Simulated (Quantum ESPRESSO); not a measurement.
# NaTb2Sc2FeO9 (P4/mmm) in Quantum ESPRESSO: reference runs

How does NaTb2Sc2FeO9 come out in PBE? The cell is run as given.

Everything below comes from runs of Quantum ESPRESSO 7.5. Logs are shortened: lines on timing, memory, paths and dates and some standing lists are left out, and cuts for length are marked.

### 1 Starting point

The structure is tetragonal, space group P4/mmm (No. 123). The conventional cell has a = 3.860 Å, b = 3.860 Å, c = 12.406 Å, α = 90.00°, β = 90.00°, γ = 90.00°. Na (site symmetry 4/mmm) is surrounded by 4 O at 2.73 Å. Tb (site symmetry 4mm) is surrounded by 4 O at 2.36 Å. Around Sc (site symmetry 4mm) lie 5 O at 2.02 to 2.03 Å. Fe (site symmetry 4/mmm) has 6 O at 1.77 to 1.93 Å as nearest neighbours. O (site symmetry mmm) is surrounded by 2 Fe at 1.93 Å. Around O (site symmetry 4mm) lie 1 Fe at 1.77 Å. O (site symmetry 2mm) has 2 Sc at 2.03 Å as nearest neighbours. Around O (site symmetry 4/mmm) lie 2 Sc at 2.02 Å.

The cell was built by a generator and needn't be a form met in nature.

### 2 Single point, PBE, collinear spin, ferromagnetic start

Contents of pw.in:

```
&CONTROL
  calculation = 'scf'
  prefix = 'pwscf'
  outdir = './tmp'
  pseudo_dir = './pseudo'
  tprnfor = .true.
  tstress = .true.
  disk_io = 'low'
/
&SYSTEM
  ibrav = 0
  celldm(1) = 8
  nat = 15
  ntyp = 5
  ecutwfc = 64
  ecutrho = 782
  nbnd = 91
  occupations = 'smearing'
  smearing = 'fd'
  degauss = 0.00367493
  nspin = 2
  starting_magnetization(1) = 0
  starting_magnetization(2) = 0.3158
  starting_magnetization(3) = 0
  starting_magnetization(4) = 0.1875
  starting_magnetization(5) = 0
/
&ELECTRONS
  conv_thr = 3d-09
  electron_maxstep = 120
  mixing_beta = 0.3
/
ATOMIC_SPECIES
Na    22.9898 na_pbe_v1.5.uspp.F.UPF
Tb   158.9254 Tb.paw.z_19.atompaw.wentzcovitch.v1.2.upf
Sc    44.9559 Sc_ONCV_PBE-1.0.oncvpsp.upf
Fe    55.8450 Fe.pbe-spn-kjpaw_psl.0.2.1.UPF
O     15.9990 O.pbe-n-kjpaw_psl.0.1.UPF
CELL_PARAMETERS alat
  0.9118566333886   0.0000000000000   0.0000000000000
  0.0000000000000   0.9118566333886   0.0000000000000
  0.0000000000000   0.0000000000000   2.9305022363940
ATOMIC_POSITIONS crystal
Na     0.0000000000    0.0000000000    0.5000000000
Tb     0.0000000000    0.0000000000    0.8210200000
Tb     0.0000000000    0.0000000000    0.1789800000
Sc     0.5000000000    0.5000000000    0.3374900000
Sc     0.5000000000    0.5000000000    0.6625100000
Fe     0.5000000000    0.5000000000    0.0000000000
O      0.0000000000    0.5000000000    0.0000000000
O      0.5000000000    0.5000000000    0.8576700000
O      0.5000000000    0.5000000000    0.1423300000
O      0.5000000000    0.0000000000    0.0000000000
O      0.0000000000    0.5000000000    0.2879000000
O      0.0000000000    0.5000000000    0.7121000000
O      0.5000000000    0.5000000000    0.5000000000
O      0.5000000000    0.0000000000    0.2879000000
O      0.5000000000    0.0000000000    0.7121000000
K_POINTS automatic
7 7 3 0 0 0
```

Contents of pp_density.in:

```
&INPUTPP
  prefix = 'pwscf'
  outdir = './tmp'
  filplot = 'density.dat'
  plot_num = 0
/
&PLOT
  nfile = 1
  filepp(1) = 'density.dat'
  iflag = 3
  output_format = 6
  fileout = 'density.cube'
/
```

Contents of pp_potential.in:

```
&INPUTPP
  prefix = 'pwscf'
  outdir = './tmp'
  filplot = 'potential.dat'
  plot_num = 11
/
&PLOT
  nfile = 1
  filepp(1) = 'potential.dat'
  iflag = 3
  output_format = 6
  fileout = 'potential.cube'
/
```

Contents of pp_spin.in:

```
&INPUTPP
  prefix = 'pwscf'
  outdir = './tmp'
  filplot = 'spin.dat'
  plot_num = 6
/
&PLOT
  nfile = 1
  filepp(1) = 'spin.dat'
  iflag = 3
  output_format = 6
  fileout = 'spin.cube'
/
```

Potentials or basis: SSSP 1.3 efficiency PBE.

The run is started by

```bash
OMP_NUM_THREADS=1 mpirun -n 8 pw.x -nk 2 -in pw.in > pw.out
OMP_NUM_THREADS=1 mpirun -n 1 pp.x -in pp_density.in > pp_density.out
OMP_NUM_THREADS=1 mpirun -n 1 pp.x -in pp_potential.in > pp_potential.out
OMP_NUM_THREADS=1 mpirun -n 1 pp.x -in pp_spin.in > pp_spin.out
```

pw.out:

```text
This program is part of the open-source Quantum ESPRESSO suite
     for quantum simulation of materials; please cite
         "P. Giannozzi et al., J. Phys.:Condens. Matter 21 395502 (2009);
         "P. Giannozzi et al., J. Phys.:Condens. Matter 29 465901 (2017);
         "P. Giannozzi et al., J. Chem. Phys. 152 154105 (2020);
     in publications or presentations arising from this work. More details at

     file Tb.paw.z_19.atompaw.wentzcovitch.v1.2.upf: wavefunction(s)  6S 0P 5D 0D 4F 0F renormalized
     file Fe.pbe-spn-kjpaw_psl.0.2.1.UPF: wavefunction(s)  3D renormalized
     file O.pbe-n-kjpaw_psl.0.1.UPF: wavefunction(s)  2P renormalized
     Message from routine setup:
     using ibrav=0 with symmetry is DISCOURAGED, use correct ibrav instead

     K-points division:     npool     =       2
     Subspace diagonalization in iterative solution of the eigenvalue problem:
     a serial algorithm will be used

     --------------------
     sticks:   dense  smooth     PW     G-vecs:    dense   smooth      PW
     Min         828     271     75               115194    21629    3256
     Max         829     272     78               115201    21644    3260
     Sum        3313    1085    305               460793    86531   13031

     Using Slab Decomposition

     bravais-lattice index     =            0
     lattice parameter (alat)  =       8.0000  a.u.
     unit-cell volume          =    1247.5706 (a.u.)^3
     number of atoms/cell      =           15
     number of atomic types    =            5
     number of electrons       =       139.00
     number of Kohn-Sham states=           91
     kinetic-energy cutoff     =      64.0000  Ry
     charge density cutoff     =     782.0000  Ry
     scf convergence threshold =      3.0E-09
     mixing beta               =       0.3000
     number of iterations used =            8  plain     mixing
     Exchange-correlation= SLA  PW   PBX  PBC
                           (   1   4   3   4   0   0   0)

     celldm(1)=   8.000000  celldm(2)=   0.000000  celldm(3)=   0.000000
     celldm(4)=   0.000000  celldm(5)=   0.000000  celldm(6)=   0.000000

     crystal axes: (cart. coord. in units of alat)
               a(1) = (   0.911857   0.000000   0.000000 )
               a(2) = (   0.000000   0.911857   0.000000 )
               a(3) = (   0.000000   0.000000   2.930502 )

     reciprocal axes: (cart. coord. in units 2 pi/alat)
               b(1) = (  1.096664  0.000000  0.000000 )
               b(2) = (  0.000000  1.096664  0.000000 )
               b(3) = (  0.000000  0.000000  0.341238 )

     PseudoPot. # 1 for Na read from file:
     na_pbe_v1.5.uspp.F.UPF
     Pseudo is Ultrasoft, Zval =  9.0
     Generated by new atomic code, or converted to UPF format
     Using radial grid of  819 points,  5 beta functions with:
                l(1) =   0
                l(2) =   0
                l(3) =   1
                l(4) =   1
                l(5) =   2
     Q(r) pseudized with  8 coefficients,  rinner =    1.250   1.250   1.250
                                                       1.250   1.250

     PseudoPot. # 2 for Tb read from file:
     Tb.paw.z_19.atompaw.wentzcovitch.v1.2.upf
     Pseudo is Projector augmented-wave + core cor, Zval = 19.0
     Generated using ATOMPAW code
     Shape of augmentation charge: BESSEL
     Using radial grid of 1111 points,  8 beta functions with:
                l(1) =   0
                l(2) =   0
                l(3) =   1
                l(4) =   1
                l(5) =   2
                l(6) =   2
                l(7) =   3
                l(8) =   3
     Q(r) pseudized with 0 coefficients

     PseudoPot. # 3 for Sc read from file:
     Sc_ONCV_PBE-1.0.oncvpsp.upf
     Pseudo is Norm-conserving, Zval = 11.0
     Generated using ONCVPSP code by D. R. Hamann
     Using radial grid of 1662 points,  6 beta functions with:
                l(1) =   0
                l(2) =   0
[... 93 lines left out ...]

     Check: negative core charge=   -0.000004
     Generating pointlists ...
     new r_m :   0.2660 (alat units)  2.1278 (a.u.) for type    1
     new r_m :   0.2296 (alat units)  1.8366 (a.u.) for type    2
     new r_m :   0.1964 (alat units)  1.5716 (a.u.) for type    3
     new r_m :   0.1721 (alat units)  1.3764 (a.u.) for type    4
     new r_m :   0.1721 (alat units)  1.3764 (a.u.) for type    5

     Initial potential from superposition of free atoms

     starting charge     138.9791, renormalised to     139.0000
     Starting wfcs are  138 randomized atomic wfcs
     Checking if some PAW data can be deallocated...

     Self-consistent Calculation

     iteration #  1     ecut=    64.00 Ry     beta= 0.30
     Davidson diagonalization with overlap
     ethr =  1.00E-02,  avg # of iterations =  2.0

     negative rho (up, down):  0.000E+00 2.556E-05
[... 208 lines left out ...]
     total magnetization       =    15.58 Bohr mag/cell
     absolute magnetization    =    15.69 Bohr mag/cell

     iteration # 19     ecut=    64.00 Ry     beta= 0.30
     Davidson diagonalization with overlap
     c_bands:  1 eigenvalues not converged
     ethr =  6.88E-06,  avg # of iterations =  6.8

     negative rho (up, down):  0.000E+00 6.377E-05

     total energy              =   -2442.51978571 Ry
     estimated scf accuracy    <       0.02302160 Ry
[... 160 lines left out ...]
     iteration # 33     ecut=    64.00 Ry     beta= 0.30
     Davidson diagonalization with overlap
     ethr =  1.20E-11,  avg # of iterations =  2.1

     negative rho (up, down):  0.000E+00 7.421E-05

     Magnetic moment per site  (integrated on atomic sphere of radius R)
     atom   1 (R=0.266)  charge=  8.0624  magn= -0.0000
     atom   2 (R=0.230)  charge= 15.0133  magn=  5.9661
     atom   3 (R=0.230)  charge= 15.0133  magn=  5.9661
     atom   4 (R=0.196)  charge=  7.7270  magn= -0.0005
     atom   5 (R=0.196)  charge=  7.7270  magn= -0.0005
     atom   6 (R=0.172)  charge= 12.3903  magn=  2.3424
     atom   7 (R=0.172)  charge=  4.8270  magn=  0.1128
     atom   8 (R=0.172)  charge=  4.8666  magn=  0.1721
     atom   9 (R=0.172)  charge=  4.8666  magn=  0.1721
     atom  10 (R=0.172)  charge=  4.8270  magn=  0.1128
     atom  11 (R=0.172)  charge=  4.9342  magn=  0.0398
     atom  12 (R=0.172)  charge=  4.9342  magn=  0.0398
     atom  13 (R=0.172)  charge=  4.8678  magn=  0.0016
     atom  14 (R=0.172)  charge=  4.9342  magn=  0.0398
     atom  15 (R=0.172)  charge=  4.9342  magn=  0.0398

     End of self-consistent calculation

 ------ SPIN UP ------------

          k = 0.0000 0.0000 0.0000 ( 10807 PWs)   bands (ev):

   -79.8434 -45.8527 -45.7927 -45.7927 -41.6604 -37.3770 -37.3754 -35.6898
   -35.6893 -16.2565 -16.1573 -16.1383 -16.1383 -16.1356 -16.1356 -13.6260
   -13.5457 -13.5457 -12.3375 -12.2882 -11.9830 -11.9830 -11.9809 -11.9809
    -8.2482  -7.4248  -7.1322  -6.8307  -6.8239  -6.6549  -6.5952  -6.4784
    -6.1641   4.5649   5.3906   5.3906   5.4642   5.4841   5.4841   5.6655
     5.6655   5.6874   5.6874   5.7027   5.7564   5.7710   5.9284   5.9284
     5.9352   5.9352   6.1401   6.3942   6.3942   6.4676   6.4676   6.5828
     6.6066   6.7887   6.8504   6.9261   6.9302   7.0953   7.3185   8.0176
     8.0176   8.2597   8.4805   8.4805   8.5138   8.5138   8.6074   8.8516
     8.8516   9.1733   9.3398   9.3398   9.6618   9.6618  11.0713  12.9983
    13.7797  13.8013  14.0668  14.7902  15.0095  15.4217  15.4217  15.6399
    15.6915  15.7092  15.7295
[... 273 lines left out ...]
   -79.8434 -45.8525 -45.7943 -45.7943 -41.6597 -37.3663 -37.3647 -35.6750
   -35.6746 -16.3601 -16.3578 -16.3564 -16.3546 -16.2109 -16.1121 -13.6231
   -13.5572 -13.5569 -12.2920 -12.2818 -12.2814 -12.2712 -12.1167 -12.0948
    -7.2989  -6.8127  -6.8057  -6.8025  -6.2540  -6.2319  -6.2261  -6.2124
    -6.1150   3.9733   4.2359   4.4983   4.5113   4.5632   4.6326   5.4239
     5.4957   5.5124   5.6600   5.6607   5.6649   5.6814   5.7312   5.7345
     5.7956   5.8022   5.8204   5.8236   5.8656   5.8793   6.2922   6.7268
     6.7333   6.7712   6.9046   6.9369   7.2675   7.2906   7.4402   7.4457
     7.8636   8.0783   8.2267   8.5181   8.5248   8.7707   8.8111   8.9166
     9.1060   9.1393   9.6764   9.7169   9.7884  12.8257  12.9053  14.4739
    14.4845  14.5757  15.0429  15.1266  15.3856  15.4365  15.4455  15.5642
    15.6228  15.7679  15.9226

 ------ SPIN DOWN ----------

          k = 0.0000 0.0000 0.0000 ( 10807 PWs)   bands (ev):

   -76.7168 -42.9644 -42.6773 -42.6773 -41.6605 -37.3770 -37.3754 -33.0289
   -33.0282 -16.2546 -16.1553 -16.1384 -16.1384 -16.1358 -16.1358 -13.6259
   -13.5458 -13.5458 -10.6746 -10.5939 -10.0836 -10.0836 -10.0807 -10.0807
    -8.0109  -7.1341  -6.7979  -6.7489  -6.7453  -6.4097  -6.2958  -6.1420
    -6.1379   5.0559   5.9183   5.9183   5.9377   6.3959   6.3959   6.3980
     6.3980   6.9482   7.0206   7.0916   7.1272   7.1314   7.1314   7.3774
     7.9806   7.9806   8.4537   8.4537   8.6369   8.7058   8.7058   9.1155
     9.1155   9.2643   9.5680   9.5680   9.6900  10.1646  10.1924  10.4927
    10.5479  10.5984  10.5984  10.6285  10.6285  10.6512  10.8522  10.8522
    10.8917  11.0323  11.0826  11.0826  11.5444  11.5444  12.3860  13.0744
    13.9197  13.9418  14.7447  15.4349  15.4349  15.5557  15.6224  15.8454
    16.2484  16.3184  16.3184
[... 273 lines left out ...]
   -76.7168 -42.9641 -42.6796 -42.6796 -41.6597 -37.3667 -37.3651 -33.0089
   -33.0083 -16.3549 -16.3528 -16.3512 -16.3496 -16.2113 -16.1124 -13.6231
   -13.5572 -13.5569 -10.5744 -10.5560 -10.5533 -10.5350 -10.2581 -10.2265
    -6.9699  -6.5897  -6.5794  -6.4774  -6.1277  -5.9936  -5.9907  -5.9723
    -5.9633   4.3209   4.9111   5.2351   5.2587   5.3903   5.6938   5.7115
     5.9337   5.9896   6.6206   6.8086   6.9604   7.0062   7.3224   7.4097
     7.4601   7.5598   7.9447   8.1855   8.3897   8.5716   8.5812   8.7116
     8.7146   9.8555   9.8943  10.0369  10.2530  10.2542  10.4516  10.4617
    10.5575  10.5581  10.5698  10.5715  10.8925  10.9113  11.0091  11.0121
    11.1512  11.1839  11.3923  11.5113  11.5478  13.9145  14.3338  14.5039
    14.5115  14.6729  15.3846  15.4420  15.4704  15.6529  15.8603  16.1033
    16.2994  16.4109  16.5413

     the Fermi energy is    10.3141 ev

!    total energy              =   -2442.52294277 Ry
     estimated scf accuracy    <          2.2E-09 Ry
     smearing contrib. (-TS)   =      -0.00549662 Ry
     internal energy E=F+TS    =   -2442.51744614 Ry

     The total energy is F=E-TS. E is the sum of the following terms:
     one-electron contribution =    -781.01649034 Ry
     hartree contribution      =     470.67089839 Ry
     xc contribution           =    -192.06748753 Ry
     ewald contribution        =    -830.70730004 Ry
     one-center paw contrib.   =   -1109.39706662 Ry

     total magnetization       =    15.69 Bohr mag/cell
     absolute magnetization    =    15.83 Bohr mag/cell

     convergence has been achieved in  33 iterations

     negative rho (up, down):  0.000E+00 7.421E-05

     Forces acting on atoms (cartesian axes, Ry/au):

     atom    1 type  1   force =     0.00000000    0.00000000    0.00000000
     atom    2 type  2   force =     0.00000000    0.00000000    0.03086130
     atom    3 type  2   force =     0.00000000    0.00000000   -0.03086130
     atom    4 type  3   force =     0.00000000    0.00000000   -0.00530577
     atom    5 type  3   force =     0.00000000    0.00000000    0.00530577
     atom    6 type  4   force =     0.00000000    0.00000000    0.00000000
     atom    7 type  5   force =     0.00000000    0.00000000    0.00000000
     atom    8 type  5   force =     0.00000000    0.00000000   -0.02429880
     atom    9 type  5   force =     0.00000000    0.00000000    0.02429880
     atom   10 type  5   force =     0.00000000    0.00000000    0.00000000
     atom   11 type  5   force =     0.00000000    0.00000000    0.00760648
     atom   12 type  5   force =     0.00000000    0.00000000   -0.00760648
     atom   13 type  5   force =     0.00000000    0.00000000    0.00000000
     atom   14 type  5   force =     0.00000000    0.00000000    0.00760648
     atom   15 type  5   force =     0.00000000    0.00000000   -0.00760648

     Total force =     0.058081     Total SCF correction =     0.000174

     Computing stress (Cartesian axis) and pressure

     negative rho (up, down):  0.000E+00 7.421E-05
          total   stress  (Ry/bohr**3)                   (kbar)     P=        2.03
   0.00000296   0.00000000   0.00000000            0.43        0.00        0.00
   0.00000000   0.00000296   0.00000000            0.00        0.43        0.00
   0.00000000   0.00000000   0.00003539            0.00        0.00        5.21

=------------------------------------------------------------------------------=
   JOB DONE.
=------------------------------------------------------------------------------=
```

Wall time 6.7 min (8 MPI ranks of Intel Xeon 6975P-C (Granite Rapids), shared host); peak memory 6.2 GiB.

What came out:

```yaml
Free_energy: -33232.2176 eV
Pressure: 0.2 GPa
Largest_force: 0.793 eV/Å
Band_gap_on_the_k_mesh: none (metal or under the smearing width)
Net_moment: 15.69 μB per cell
Absolute_moment: 15.83 μB per cell
Site_moments: Na -0.00; Tb +5.97; Sc -0.00; Fe +2.34; O +0.11, +0.17, +0.04, +0.00 μB
Valence_electrons_inside_the_program's_atomic_spheres: Na 8.06; Tb 15.01; Sc 7.73; Fe 12.39; O 4.83, 4.87, 4.93
```

Forces in eV/Å, atoms in the order of the input:
```
Na   0.000  0.000  0.000
Tb   0.000  0.000  0.793
Tb   0.000  0.000 -0.793
Sc   0.000  0.000 -0.136
Sc   0.000  0.000  0.136
Fe   0.000  0.000  0.000
O    0.000  0.000  0.000
O    0.000  0.000 -0.625
O    0.000  0.000  0.625
O    0.000  0.000  0.000
O    0.000  0.000  0.196
O    0.000  0.000 -0.196
O    0.000  0.000  0.000
O    0.000  0.000  0.196
O    0.000  0.000 -0.196
```

Stress tensor (GPa, compression positive):
```
0.04 0.00 0.00
0.00 0.04 0.00
0.00 0.00 0.52
```

Levels at points of the mesh, in eV from the Fermi level:
Spin up:
| k point | band 75 | band 76 | band 77 | band 78 | band 79 | band 80 |
| --- | --- | --- | --- | --- | --- | --- |
| (0.00, 0.00, 0.00) | -0.97 | -0.97 | -0.65 | -0.65 | 0.76 | 2.68 |
Spin down:
| k point | band 60 | band 61 | band 62 | band 63 | band 64 | band 65 |
| --- | --- | --- | --- | --- | --- | --- |
| (0.00, 0.00, 0.00) | -0.75 | -0.62 | -0.15 | -0.12 | 0.18 | 0.23 |

Caveat: the magnetic or orbital state may not be the lowest; spin-orbit coupling is left out, which moves the levels of the heavy elements; a cell with one magnetic atom can't hold antiferromagnetic order, which such compounds often take; without U or exact exchange the f levels are misplaced, which can close gaps and shift moments and volumes. The state reached can hang on the start; a lower one may exist.
